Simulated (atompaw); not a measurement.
# A PAW (atompaw) potential for Zn, from input to tests

Aim: build the potential from the settings below, then test how well it stands in for the atom: scattering, ghost states and the plane-wave cutoff that it needs.

The numbers are computed with atompaw 4.2.0.5 (LDA (PW92), scalar-relativistic, spin-unpolarised reference atom).

## (1) Settings

Typed settings, in words:

```json
{
  "element": "zinc (Zn, Z = 30)",
  "type": "PAW",
  "frozen core": "[Ar]",
  "valence charge": "12",
  "reference configuration": "3d10 4s2 4p0",
  "partial waves": "4s (bound): rc 3.00 bohr; 4s channel at 0.75 Ry: rc 3.00 bohr; 4p (bound, empty): rc 3.00 bohr; 4p channel at 0.6 Ry: rc 3.00 bohr; 3d (bound): rc 1.35 bohr; 3d channel at 0.85 Ry: rc 1.35 bohr",
  "local potential": "bessel scheme, radius 2.00 bohr",
  "core correction": "smooth core density matched at 2.25 bohr",
  "augmentation charge": "sinc compensation charge, radius 2.90 bohr; PAW radius 3.00 bohr; waves and projectors: custom polynom2 7 10 vanderbiltortho"
}
```

The nodes and maxima of the atom's own shells, from an earlier all-electron run, set the scale for the radii.

All-electron outer shells of the reference configuration (LDA (PW92), scalar-relativistic, ld1.x):

```
shell  level (eV)  outermost node (bohr)  outermost maximum (bohr)
   3s     -128.63                   0.28                      0.59
   3p      -83.26                   0.25                      0.59
   3d      -10.42                      –                      0.56
   4s       -6.22                   0.85                      2.09
   4p       -1.23                   0.92                      3.04
```

## (2) Generating the potential

The input, Zn.input:

```
Zn 30
LDA-PW scalarrelativistic loggrid 1500 logderivrange -3 5 201
4 4 3 0 0 0
4 1 0
0 0 0
c
c
c
v
c
c
v
v
2
3.00 2.90 2.00 2.25
y
0.75
n
y
0.6
n
y
0.85
n
custom polynom2 7 10 vanderbiltortho sinc
bessel
3.00
3.00
3.00
3.00
1.35
1.35
PWSCFOUT
UPFDX 0.0125d0 UPFXMIN -7.d0 UPFZMESH 30.d0
END
```

Run with:

```
$ atompaw < Zn.input > Zn.log
```

The output, the file Zn (summary file):

```text
 Completed calculations for Zn (AE)

 Exchange-correlation type: LDA, Perdew-Wang correlation

 Radial integration grid is logarithmic 
 r0 =   2.7940573E-04 h =   8.3821719E-03   n =      1500 rmax =   8.0000000E+01

 Scalar relativistic calculation

 AEatom converged in  43 iterations
   nz     =  30.00
   delta  =       9.813099104387E-17

 All Electron Orbital energies:         
  n  l      occupancy      energy
  1  0      2.0000000E+00 -6.9876692E+02
  2  0      2.0000000E+00 -8.4977106E+01
  3  0      2.0000000E+00 -9.4539161E+00
  4  0      2.0000000E+00 -4.5712731E-01
  2  1      6.0000000E+00 -7.3752392E+01
  3  1      6.0000000E+00 -6.1197489E+00
  4  1      0.0000000E+00 -9.0376044E-02
  3  2      1.0000000E+01 -7.6619567E-01

 Total energy
   Total                    :    -3586.64042593227623

 ---
 Completed calculations for Zn (SC)

 Exchange-correlation type: LDA, Perdew-Wang correlation

 Radial integration grid is logarithmic 
 r0 =   2.7940573E-04 h =   8.3821719E-03   n =      1500 rmax =   8.0000000E+01

 Scalar relativistic calculation

 SCatom converged in   1 iterations
   nz     =  30.00
   delta  =       6.242316936226E-17

 Valence Electron Orbital energies:         
  n  l      occupancy      energy
   4  0      2.0000000E+00 -4.5712731E-01
   4  1      0.0000000E+00 -9.0376044E-02
   3  2      1.0000000E+01 -7.6619567E-01

 Total energy
   Total                    :    -3586.64042593245267
   Valence                  :     -238.36729491952227

 PAW parameters: 
       lmax =            2
         rc =    3.0177403361801325     
        irc =         1109
   rc_shape =    2.9182276813356327     
    rc_vloc =    2.0011757162987696     
    rc_core =    2.2503836946607780     
   Vloc: truncated form - Vps(r)=A.sin(qr)/r for r<rc
   Projector type: improved polynomial pseudization + Vanderbilt ortho.
   Sinc^2 compensation charge shape zeroed at   2.9182E+00

 Number of basis functions     6
 No.   n  nodes  l      Energy         Cp coeff         Occ
  1    4    3    0   -0.4571273E+00  0.5601654E+01  0.2000000E+01
  2  999    4    0    0.7500000E+00  0.6867452E+00  0.0000000E+00
  3    4    2    1   -0.9037604E-01  0.1290766E+02  0.0000000E+00
  4  999    3    1    0.6000000E+00  0.1238809E+01  0.0000000E+00
  5    3    0    2   -0.7661957E+00 -0.2934098E+01  0.1000000E+02
  6  999    1    2    0.8500000E+00 -0.6163944E+02  0.0000000E+00

 Eigenvalues of overlap operator (in the basis of projectors):
    1        2.75200547E-01
    2        5.52867876E-01
    3        4.08828161E+00
    4        2.67957186E+01
    5        1.24998986E+03
    6        3.30332641E+03

 Orbital leakage outside PAW augmentation regions
   orb  is_core?  %out_of_sphere
   1 0    T           0.00
   2 0    T           0.00
   3 0    T           0.00
   4 0    F          30.27
   2 1    T           0.00
   3 1    T           0.00
   4 1    F          68.17
   3 2    F           0.71

 Summary of PAW energies
   Total valence energy     :   -238.36730185152842
   Smooth energy            :     16.95603987939930
   One center               :   -255.32334173092772
   Smooth kinetic           :     21.71861747201772
   Vloc energy              :     -1.17603820752961
   Smooth exch-corr         :     -3.95349699040502
   One-center xc            :   -133.57854547828330
```

Wall time 5.5 s (1 thread of Intel Xeon 6975P-C, shared host).

All-electron and pseudo partial waves u(r) = r·R(r), from the program's wave files:

```tsv
r (bohr)	3d AE	3d PS
0.115	0.1646	0.0027
0.231	0.5489	0.0196
0.346	0.8498	0.0558
0.462	1.0009	0.1123
0.577	1.0339	0.1907
0.692	0.9990	0.2917
0.808	0.9307	0.4004
0.923	0.8505	0.4883
1.038	0.7687	0.5502
1.154	0.6897	0.6004
1.269	0.6173	0.6082
1.385	0.5510	0.5510
1.500	0.4920	0.4920
1.615	0.4392	0.4392
1.731	0.3918	0.3918
1.846	0.3501	0.3501
1.962	0.3126	0.3126
2.077	0.2796	0.2796
2.192	0.2503	0.2503
2.308	0.2239	0.2239
2.423	0.2007	0.2007
2.538	0.1799	0.1799
2.654	0.1613	0.1613
2.769	0.1448	0.1448
2.885	0.1299	0.1299
3.000	0.1166	0.1166
```

## (3) Does it scatter like the atom?

Taken from the files of the generation run. The phase is arctan(r·u′/u) with u = r·R, unwrapped, with energies in Ry. A pole is an energy at which the radial function vanishes at the test radius. The pseudo phase is shifted by a multiple of π to meet the all-electron one at the reference energy. Levels narrower than the energy grid can be missing from the poles. The last column is the largest difference on the grid between −1 and +1 Ry.

| channel | radius (bohr) | reference (Ry) | poles AE | poles PS | window around the reference with phases within 0.05 rad (Ry) | largest difference near zero (rad) |
| --- | --- | --- | --- | --- | --- | --- |
| s | 3.02 | -0.46 | 0.25 | 0.25, 3.88 | below 2.0 | 0.001 |
| p | 3.02 | -0.09 | 1.12 | 1.12 | below 2.9 | 0.000 |
| d | 3.02 | -0.77 | -0.73, 2.72 | -0.73, 2.75 | below 4.2 | 0.000 |

Phases (rad) along the scan:

```tsv
E (Ry)	s AE	s PS	d AE	d PS
-3.00	1.355	1.354	1.386	1.386
-2.52	1.328	1.327	1.370	1.371
-2.04	1.285	1.284	1.350	1.350
-1.56	1.208	1.207	1.320	1.320
-1.08	1.004	1.003	1.258	1.258
-0.60	-0.219	-0.220	-1.811	-1.811
-0.12	-1.389	-1.389	-1.952	-1.952
0.36	-1.602	-1.603	-2.153	-2.153
0.84	-1.712	-1.712	-2.804	-2.804
1.32	-1.820	-1.822	-4.058	-4.056
1.80	-2.001	-2.015	-4.479	-4.477
2.28	-2.526	-2.704	-4.632	-4.629
2.76	-3.830	-4.133	-4.719	-4.713
3.24	-4.351	-4.518	-4.787	-4.778
3.72	-4.519	-4.670	-4.861	-4.842
4.20	-4.601	-4.799	-4.974	-4.925
4.68	-4.652	-5.072	-5.251	-5.075
```

## (4) Plane-wave convergence, by spherical Bessel functions

This step uses the generator's waves and projectors in a separate script. Basis: spherical Bessel functions vanishing at 20 bohr, q² up to the cutoff; potential fixed at the reference.

All-electron valence levels (Ry): 4s -0.4571, 4p -0.0904, 3d -0.7662. The lowest levels of each channel (Ry) by cutoff; the last column sums, over occupied levels, occupation times the distance from the level at 400 Ry. A positive value at high cutoff is not a bound level.

```tsv
cutoff (Ry)	s #1	p #1	d #1	f #1	Σ f·Δε (mRy)
8	-0.4562	-0.0896	0.0676	0.1153	8331.6
15	-0.4570	-0.0902	-0.2685	0.1153	4968.8
25	-0.4571	-0.0903	-0.7268	0.1153	385.7
40	-0.4571	-0.0904	-0.7451	0.1153	202.4
55	-0.4571	-0.0904	-0.7506	0.1153	147.7
90	-0.4571	-0.0904	-0.7541	0.1153	112.4
120	-0.4571	-0.0904	-0.7548	0.1153	104.9
180	-0.4571	-0.0904	-0.7583	0.1153	70.1
260	-0.4571	-0.0904	-0.7627	0.1153	26.4
400	-0.4571	-0.0904	-0.7653	0.1153	0.0
```

The sum stays within 10 mRy only somewhere over 300 Ry and within 1 mRy only somewhere over 300 Ry. The sum leaves out empty levels, which can need more. Ghost test: no level below the all-electron spectrum of its channel (s, p, d, f tested).

## (5) Results

| quantity | value |
| --- | --- |
| cutoffs for 10 and 1 mRy, occupied levels | over 300 Ry and over 300 Ry |
| bound ghosts | none found |
| largest phase difference near zero energy, channels read | 0.001 rad |
| lowest eigenvalue of the overlap (Bessel basis) | 0.808 (s) |
| share of valence orbitals outside the PAW sphere | 4s 30 %, 4p 68 %, 3d 1 % |
| UPF file | written |

What this shows: It counts as very hard, with over 300 Ry needed at the looser tolerance. The slowest occupied level is 3d: taken alone it needs over 300 Ry to come within 1 mRy, against 8 Ry for 4s. It is free of bound ghosts as far as tested. Near zero energy the phases of the channels with partial waves agree within 0.001 rad.
